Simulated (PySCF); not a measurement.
# Ra⁵⁰⁺, Ra⁵¹⁺: ionisation energy in even-tempered 17s11p8d4f3g, part 2 of 2

Each state of radium is computed at each level; their differences give the ionisation energy. How far do the methods differ?

PySCF 2.14.0; even-tempered 17s11p8d4f3g, the non-relativistic Hamiltonian (point nucleus). The scripts are equivalent inputs of a driver's runs.

### Step 3. Ra⁵¹⁺, method by method

#### UHF

input.py

```python
from pyscf import gto, scf, dft, mp, cc
mol = gto.M(atom="Ra 0 0 0", charge=51, spin=1, symmetry="D2h",
            basis=gto.etbs([(0, 17, 6.6, 2.5), (1, 11, 8.6, 2.5), (2, 8, 8.6, 2.5), (3, 4, 35, 2.7), (4, 3, 53, 2.7)]))
mf = scf.UHF(mol)
mf.irrep_nelec = {'Ag': (6, 6), 'B1g': (2, 1), 'B2g': (1, 1), 'B3g': (1, 1), 'B1u': (3, 3), 'B2u': (3, 3), 'B3u': (3, 3)}
mf.kernel()
```

Standard output:

```text
damping factor = 0
level_shift factor = 0
DIIS = <class 'pyscf.scf.diis.CDIIS'>
diis_start_cycle = 1
diis_space = 10
diis_damp = 0
SCF conv_tol = 1e-09
SCF conv_tol_grad = None
number electrons alpha = 19  beta = 18
cycle= 1 E= -21188.6778735896  delta_E= -0.00732  |g|= 0.0534  |ddm|= 0.0416
cycle= 2 E= -21188.6779941738  delta_E= -0.000121  |g|= 0.0081  |ddm|= 0.00664
cycle= 3 E= -21188.6779980798  delta_E= -3.91e-06  |g|= 0.000612  |ddm|= 0.00154
cycle= 4 E= -21188.6779981062  delta_E= -2.64e-08  |g|= 5.02e-05  |ddm|= 0.00014
cycle= 5 E= -21188.6779981063  delta_E= -1.56e-10  |g|= 2.37e-06  |ddm|= 9.85e-06
converged SCF energy = -21188.6779981063  <S^2> = 0.75043527  2S+1 = 2.0004352
```

It used 15 s of CPU time after the integrals (shared host).

The occupied shells:

| shell | electrons | mean orbital energy (eV) | spread (eV) | rms radius (bohr) |
| --- | --- | --- | --- | --- |
| 1s α | 1 | -94882.9 | 0 | 0.0199 |
| 1s β | 1 | -94882.8 | 0 | 0.0199 |
| 2s α | 1 | -18645.5 | 0 | 0.0779 |
| 2s β | 1 | -18642.3 | 0 | 0.0779 |
| 2p α | 3 | -18084.8 | 0.710 | 0.0668 |
| 2p β | 3 | -18081.6 | 3.121 | 0.0668 |
| 3s α | 1 | -6550.4 | 0 | 0.188 |
| 3s β | 1 | -6548.6 | 0 | 0.188 |
| 3p α | 3 | -6286.7 | 2.960 | 0.180 |
| 3p β | 3 | -6285.0 | 4.877 | 0.180 |
| 3d α | 5 | -5808.1 | 7.641 | 0.157 |
| 3d β | 5 | -5805.1 | 5.507 | 0.157 |
| 4s α | 1 | -3160.8 | 0 | 0.373 |
| 4s β | 1 | -3154.3 | 0 | 0.373 |
| 4p α | 3 | -3035.4 | 4.086 | 0.369 |
| 4p β | 3 | -3027.1 | 6.493 | 0.369 |
| 4d α | 1 | -2837.8 | 0 | 0.352 |

⟨S²⟩ = 0.750, ⟨L²⟩ = 6.00.

Spin-orbit constants on these orbitals (cm⁻¹; bare nucleus, screened nucleus, mean field): 4d 156000, 138300, 136000. To first order in LS coupling the lowest level has J = 3/2 and lies 25.3 eV below the centre of the term.

A non-relativistic calculation at this Z misses sizeable relativistic shifts. Spin-orbit coupling, absent here, splits the open shell strongly.

#### LDA

input.py, as changed from the run before:

```diff
@@ -3,3 +3,3 @@
             basis=gto.etbs([(0, 17, 6.6, 2.5), (1, 11, 8.6, 2.5), (2, 8, 8.6, 2.5), (3, 4, 35, 2.7), (4, 3, 53, 2.7)]))
-mf = scf.UHF(mol)
+mf = dft.UKS(mol, xc="LDA,VWN")
 mf.irrep_nelec = {'Ag': (6, 6), 'B1g': (2, 1), 'B2g': (1, 1), 'B3g': (1, 1), 'B1u': (3, 3), 'B2u': (3, 3), 'B3u': (3, 3)}
```

Standard output:

```text
damping factor = 0
level_shift factor = 0
DIIS = <class 'pyscf.scf.diis.CDIIS'>
diis_start_cycle = 1
diis_space = 10
diis_damp = 0
SCF conv_tol = 1e-09
SCF conv_tol_grad = None
number electrons alpha = 19  beta = 18
XC functionals = LDA,VWN
    P. A. M. Dirac.,  Math. Proc. Cambridge Philos. Soc. 26, 376 (1930)
    F. Bloch.,  Z. Phys. 57, 545 (1929)
    S. H. Vosko, L. Wilk, and M. Nusair.,  Can. J. Phys. 58, 1200 (1980)
cycle= 1 E= -21179.5628707619  delta_E= -0.0339  |g|= 0.0832  |ddm|= 0.134
cycle= 2 E= -21179.5629193623  delta_E= -4.86e-05  |g|= 0.00973  |ddm|= 0.0052
cycle= 3 E= -21179.5629200471  delta_E= -6.85e-07  |g|= 0.000486  |ddm|= 0.0006
cycle= 4 E= -21179.5629200484  delta_E= -1.32e-09  |g|= 2.75e-05  |ddm|= 3.66e-05
cycle= 5 E= -21179.5629200484  delta_E= 3.64e-12  |g|= 4.25e-07  |ddm|= 2.04e-06
converged SCF energy = -21179.5629200484  <S^2> = 0.75006617  2S+1 = 2.0000662
```

It used 2.5 s of CPU time after the integrals (shared host).

#### PBE

input.py

```python
from pyscf import gto, scf, dft, mp, cc
mol = gto.M(atom="Ra 0 0 0", charge=51, spin=1, symmetry="D2h",
            basis=gto.etbs([(0, 17, 6.6, 2.5), (1, 11, 8.6, 2.5), (2, 8, 8.6, 2.5), (3, 4, 35, 2.7), (4, 3, 53, 2.7)]))
mf = dft.UKS(mol, xc="PBE")
mf.irrep_nelec = {'Ag': (6, 6), 'B1g': (2, 1), 'B2g': (1, 1), 'B3g': (1, 1), 'B1u': (3, 3), 'B2u': (3, 3), 'B3u': (3, 3)}
mf.kernel()
```

Standard output:

```text
damping factor = 0
level_shift factor = 0
DIIS = <class 'pyscf.scf.diis.CDIIS'>
diis_start_cycle = 1
diis_space = 10
diis_damp = 0
SCF conv_tol = 1e-09
SCF conv_tol_grad = None
number electrons alpha = 19  beta = 18
XC functionals = PBE
    J. P. Perdew, K. Burke, and M. Ernzerhof.,  Phys. Rev. Lett. 77, 3865 (1996)
    J. P. Perdew, K. Burke, and M. Ernzerhof.,  Phys. Rev. Lett. 78, 1396 (1997)
    J. P. Perdew, K. Burke, and M. Ernzerhof.,  Phys. Rev. Lett. 77, 3865 (1996)
    J. P. Perdew, K. Burke, and M. Ernzerhof.,  Phys. Rev. Lett. 78, 1396 (1997)
cycle= 1 E= -21189.7231290935  delta_E= -0.023  |g|= 0.0506  |ddm|= 0.102
cycle= 2 E= -21189.723161478  delta_E= -3.24e-05  |g|= 0.0046  |ddm|= 0.00494
cycle= 3 E= -21189.7231617573  delta_E= -2.79e-07  |g|= 6.1e-05  |ddm|= 0.00039
cycle= 4 E= -21189.7231617573  delta_E= -7.28e-12  |g|= 3.76e-06  |ddm|= 5.74e-06
converged SCF energy = -21189.7231617573  <S^2> = 0.75010816  2S+1 = 2.0001082
```

CPU time 2.8 s on a shared host, the integrals not counted.

#### PBE0

input.py

```python
from pyscf import gto, scf, dft, mp, cc
mol = gto.M(atom="Ra 0 0 0", charge=51, spin=1, symmetry="D2h",
            basis=gto.etbs([(0, 17, 6.6, 2.5), (1, 11, 8.6, 2.5), (2, 8, 8.6, 2.5), (3, 4, 35, 2.7), (4, 3, 53, 2.7)]))
mf = dft.UKS(mol, xc="PBE0")
mf.irrep_nelec = {'Ag': (6, 6), 'B1g': (2, 1), 'B2g': (1, 1), 'B3g': (1, 1), 'B1u': (3, 3), 'B2u': (3, 3), 'B3u': (3, 3)}
mf.kernel()
```

Standard output:

```text
damping factor = 0
level_shift factor = 0
DIIS = <class 'pyscf.scf.diis.CDIIS'>
diis_start_cycle = 1
diis_space = 10
diis_damp = 0
SCF conv_tol = 1e-09
SCF conv_tol_grad = None
number electrons alpha = 19  beta = 18
XC functionals = PBE0
    C. Adamo and V. Barone.,  J. Chem. Phys. 110, 6158 (1999)
    M. Ernzerhof and G. E. Scuseria.,  J. Chem. Phys. 110, 5029 (1999)
cycle= 1 E= -21190.0020972991  delta_E= -0.015  |g|= 0.0431  |ddm|= 0.0788
cycle= 2 E= -21190.0021147351  delta_E= -1.74e-05  |g|= 0.00236  |ddm|= 0.00322
cycle= 3 E= -21190.0021148222  delta_E= -8.71e-08  |g|= 0.000133  |ddm|= 0.000212
cycle= 4 E= -21190.0021148231  delta_E= -8.77e-10  |g|= 4.67e-06  |ddm|= 2.52e-05
converged SCF energy = -21190.0021148231  <S^2> = 0.75016634  2S+1 = 2.0001663
```

It used 5.4 s of CPU time after the integrals (shared host).

#### r2SCAN

input.py

```python
from pyscf import gto, scf, dft, mp, cc
mol = gto.M(atom="Ra 0 0 0", charge=51, spin=1, symmetry="D2h",
            basis=gto.etbs([(0, 17, 6.6, 2.5), (1, 11, 8.6, 2.5), (2, 8, 8.6, 2.5), (3, 4, 35, 2.7), (4, 3, 53, 2.7)]))
mf = dft.UKS(mol, xc="R2SCAN")
mf.irrep_nelec = {'Ag': (6, 6), 'B1g': (2, 1), 'B2g': (1, 1), 'B3g': (1, 1), 'B1u': (3, 3), 'B2u': (3, 3), 'B3u': (3, 3)}
mf.kernel()
```

Standard output:

```text
damping factor = 0
level_shift factor = 0
DIIS = <class 'pyscf.scf.diis.CDIIS'>
diis_start_cycle = 1
diis_space = 10
diis_damp = 0
SCF conv_tol = 1e-09
SCF conv_tol_grad = None
number electrons alpha = 19  beta = 18
XC functionals = R2SCAN
    J. W. Furness, A. D. Kaplan, J. Ning, J. P. Perdew, and J. Sun.,  J. Phys. Chem. Lett. 11, 8208-8215 (2020)
    J. W. Furness, A. D. Kaplan, J. Ning, J. P. Perdew, and J. Sun.,  J. Phys. Chem. Lett. 11, 9248-9248 (2020)
    J. W. Furness, A. D. Kaplan, J. Ning, J. P. Perdew, and J. Sun.,  J. Phys. Chem. Lett. 11, 8208-8215 (2020)
    J. W. Furness, A. D. Kaplan, J. Ning, J. P. Perdew, and J. Sun.,  J. Phys. Chem. Lett. 11, 9248-9248 (2020)
cycle= 1 E= -21190.3934085481  delta_E= -0.0128  |g|= 0.0511  |ddm|= 0.107
cycle= 2 E= -21190.3934340889  delta_E= -2.55e-05  |g|= 0.00571  |ddm|= 0.00363
cycle= 3 E= -21190.3934343272  delta_E= -2.38e-07  |g|= 0.00037  |ddm|= 0.000383
cycle= 4 E= -21190.393434328  delta_E= -8.22e-10  |g|= 2.23e-05  |ddm|= 2.13e-05
converged SCF energy = -21190.393434328  <S^2> = 0.75019814  2S+1 = 2.0001981
```

It used 7.3 s of CPU time after the integrals (shared host).

#### PW91

input.py

```python
from pyscf import gto, scf, dft, mp, cc
mol = gto.M(atom="Ra 0 0 0", charge=51, spin=1, symmetry="D2h",
            basis=gto.etbs([(0, 17, 6.6, 2.5), (1, 11, 8.6, 2.5), (2, 8, 8.6, 2.5), (3, 4, 35, 2.7), (4, 3, 53, 2.7)]))
mf = dft.UKS(mol, xc="PW91,PW91")
mf.irrep_nelec = {'Ag': (6, 6), 'B1g': (2, 1), 'B2g': (1, 1), 'B3g': (1, 1), 'B1u': (3, 3), 'B2u': (3, 3), 'B3u': (3, 3)}
mf.kernel()
```

Standard output:

```text
damping factor = 0
level_shift factor = 0
DIIS = <class 'pyscf.scf.diis.CDIIS'>
diis_start_cycle = 1
diis_space = 10
diis_damp = 0
SCF conv_tol = 1e-09
SCF conv_tol_grad = None
number electrons alpha = 19  beta = 18
XC functionals = PW91,PW91
    J. P. Perdew. In P. Ziesche and H. Eschrig, editors, Proceedings of the 75. WE-Heraeus-Seminar and 21st Annual International Symposium on Electronic Structure of Solids, 11. Berlin, 1991. Akademie Verlag.
    J. P. Perdew, J. A. Chevary, S. H. Vosko, K. A. Jackson, M. R. Pederson, D. J. Singh, and C. Fiolhais.,  Phys. Rev. B 46, 6671 (1992)
    J. P. Perdew, J. A. Chevary, S. H. Vosko, K. A. Jackson, M. R. Pederson, D. J. Singh, and C. Fiolhais.,  Phys. Rev. B 48, 4978 (1993)
    J. P. Perdew. In P. Ziesche and H. Eschrig, editors, Proceedings of the 75. WE-Heraeus-Seminar and 21st Annual International Symposium on Electronic Structure of Solids, 11. Berlin, 1991. Akademie Verlag.
    J. P. Perdew, J. A. Chevary, S. H. Vosko, K. A. Jackson, M. R. Pederson, D. J. Singh, and C. Fiolhais.,  Phys. Rev. B 46, 6671 (1992)
    J. P. Perdew, J. A. Chevary, S. H. Vosko, K. A. Jackson, M. R. Pederson, D. J. Singh, and C. Fiolhais.,  Phys. Rev. B 48, 4978 (1993)
cycle= 1 E= -21191.2464870782  delta_E= -0.0243  |g|= 0.0508  |ddm|= 0.103
cycle= 2 E= -21191.2465208549  delta_E= -3.38e-05  |g|= 0.00504  |ddm|= 0.00535
cycle= 3 E= -21191.2465211685  delta_E= -3.14e-07  |g|= 0.000201  |ddm|= 0.000437
cycle= 4 E= -21191.2465211687  delta_E= -2.15e-10  |g|= 1.67e-05  |ddm|= 9.32e-06
converged SCF energy = -21191.2465211687  <S^2> = 0.75010548  2S+1 = 2.0001055
```

It used 2.9 s of CPU time after the integrals (shared host).

#### BLYP

input.py

```python
from pyscf import gto, scf, dft, mp, cc
mol = gto.M(atom="Ra 0 0 0", charge=51, spin=1, symmetry="D2h",
            basis=gto.etbs([(0, 17, 6.6, 2.5), (1, 11, 8.6, 2.5), (2, 8, 8.6, 2.5), (3, 4, 35, 2.7), (4, 3, 53, 2.7)]))
mf = dft.UKS(mol, xc="BLYP")
mf.irrep_nelec = {'Ag': (6, 6), 'B1g': (2, 1), 'B2g': (1, 1), 'B3g': (1, 1), 'B1u': (3, 3), 'B2u': (3, 3), 'B3u': (3, 3)}
mf.kernel()
```

Standard output:

```text
damping factor = 0
level_shift factor = 0
DIIS = <class 'pyscf.scf.diis.CDIIS'>
diis_start_cycle = 1
diis_space = 10
diis_damp = 0
SCF conv_tol = 1e-09
SCF conv_tol_grad = None
number electrons alpha = 19  beta = 18
XC functionals = BLYP
    A. D. Becke.,  Phys. Rev. A 38, 3098 (1988)
    C. Lee, W. Yang, and R. G. Parr.,  Phys. Rev. B 37, 785 (1988)
    B. Miehlich, A. Savin, H. Stoll, and H. Preuss.,  Chem. Phys. Lett. 157, 200 (1989)
cycle= 1 E= -21191.0355611264  delta_E= -0.0248  |g|= 0.0505  |ddm|= 0.108
cycle= 2 E= -21191.0355946989  delta_E= -3.36e-05  |g|= 0.00489  |ddm|= 0.00522
cycle= 3 E= -21191.0355950046  delta_E= -3.06e-07  |g|= 0.000167  |ddm|= 0.000426
cycle= 4 E= -21191.0355950047  delta_E= -1.09e-10  |g|= 1.65e-05  |ddm|= 8.03e-06
converged SCF energy = -21191.0355950047  <S^2> = 0.75010966  2S+1 = 2.0001097
```

CPU time 2.9 s on a shared host, the integrals not counted.

#### MP2 (outer shells)

input.py

```python
from pyscf import gto, scf, dft, mp, cc
mol = gto.M(atom="Ra 0 0 0", charge=51, spin=1, symmetry="D2h",
            basis=gto.etbs([(0, 17, 6.6, 2.5), (1, 11, 8.6, 2.5), (2, 8, 8.6, 2.5), (3, 4, 35, 2.7), (4, 3, 53, 2.7)]))
mf = scf.UHF(mol)
mf.irrep_nelec = {'Ag': (6, 6), 'B1g': (2, 1), 'B2g': (1, 1), 'B3g': (1, 1), 'B1u': (3, 3), 'B2u': (3, 3), 'B3u': (3, 3)}
mf.kernel()
mp.UMP2(mf, frozen=14).kernel()
```

The driver printed no log here.

CPU time 2.8 s on a shared host, the integrals not counted.

With 9 electrons correlated, the MP2 correlation energy is -0.33997 hartree (-0.09281 same spin, -0.24715 opposite spin); the SCS form gives -0.32752. Largest pairs of shells: 4p-4p -0.2543, 4p-4d -0.0392, 4s-4p -0.0282, 4s-4s -0.0109, 4s-4d -0.0073.

Radial density 4πr²ρ of Ra⁵¹⁺ at UHF:

| r (bohr) | density | spin density |
| --- | --- | --- |
| 0.000327 | 0.624 | 0.000 |
| 0.000550 | 1.70 | 0.000 |
| 0.000925 | 4.49 | 0.000 |
| 0.00156 | 11.4 | 0.000 |
| 0.00262 | 26.7 | 0.000 |
| 0.00440 | 55.3 | 0.000 |
| 0.00740 | 93.0 | 0.000 |
| 0.0125 | 114 | 0.001 |
| 0.0209 | 106 | 0.016 |
| 0.0352 | 133 | 0.159 |
| 0.0593 | 155 | 0.896 |
| 0.0997 | 130 | 1.674 |
| 0.168 | 120 | -0.017 |
| 0.282 | 44.0 | 3.771 |
| 0.474 | 15.2 | 1.292 |
| 0.798 | 0.110 | 0.012 |

### Step 4. How the shells move

Highest occupied Hartree-Fock shell of each state: Ra⁵⁰⁺ 4d α at -2771.9 eV; Ra⁵¹⁺ 4d α at -2837.8 eV.

### Step 5. Differences of total energies

Ionisation energy: Ra⁵⁰⁺ [Kr] 4d2 (3F) → Ra⁵¹⁺ [Kr] 4d1 (2D).

| method | value (eV) | less the reference (eV) | CPU time, both states (s) |
| --- | --- | --- | --- |
| UHF | 2770.8 | -35.2 | 30 |
| LDA | 2772.5 | -33.5 | 5 |
| PBE | 2772.7 | -33.3 | 5.7 |
| PBE0 | 2772.7 | -33.3 | 11 |
| r2SCAN | 2772.4 | -33.6 | 15 |
| PW91 | 2773.1 | -32.9 | 5.8 |
| BLYP | 2772.7 | -33.3 | 5.7 |
| MP2 (outer shells) | 2770.1 | -35.9 | 36 |
| SCS-MP2 (outer shells) | 2770.1 | -35.9 | 36 |

Reference: 2806 ± 4 eV (theoretical estimate listed by NIST; NIST Atomic Spectra Database, ionization energies). Spin-orbit coupling is strong in these open shells (close to jj coupling). The scalar numbers leave it out, so it can dominate the gap to the real levels. The calculation is non-relativistic, so it cannot be held against the reference.

Times are CPU seconds on a shared host without the integrals; correlated rows include their Hartree-Fock run, whose time holds the symmetry-adapted start and any spin-orbit constants, while functionals begin from orbitals already made.

### Step 6. What came out

The summary covers parts 1 to 2.

```
                quantity                                                         value
ionisation energy, Ra⁵⁰⁺  UHF 2770.8, MP2 (outer shells) 2770.1 eV; reference 2806 ± 4
```

The methods span 3.051 eV, from MP2 (outer shells) (2770.1) to PW91 (2773.1). The reference is uncertain or not like for like (spin-orbit coupling or other relativistic terms), so no ranking of close methods is drawn. The basis is finite, and no extrapolation was made.
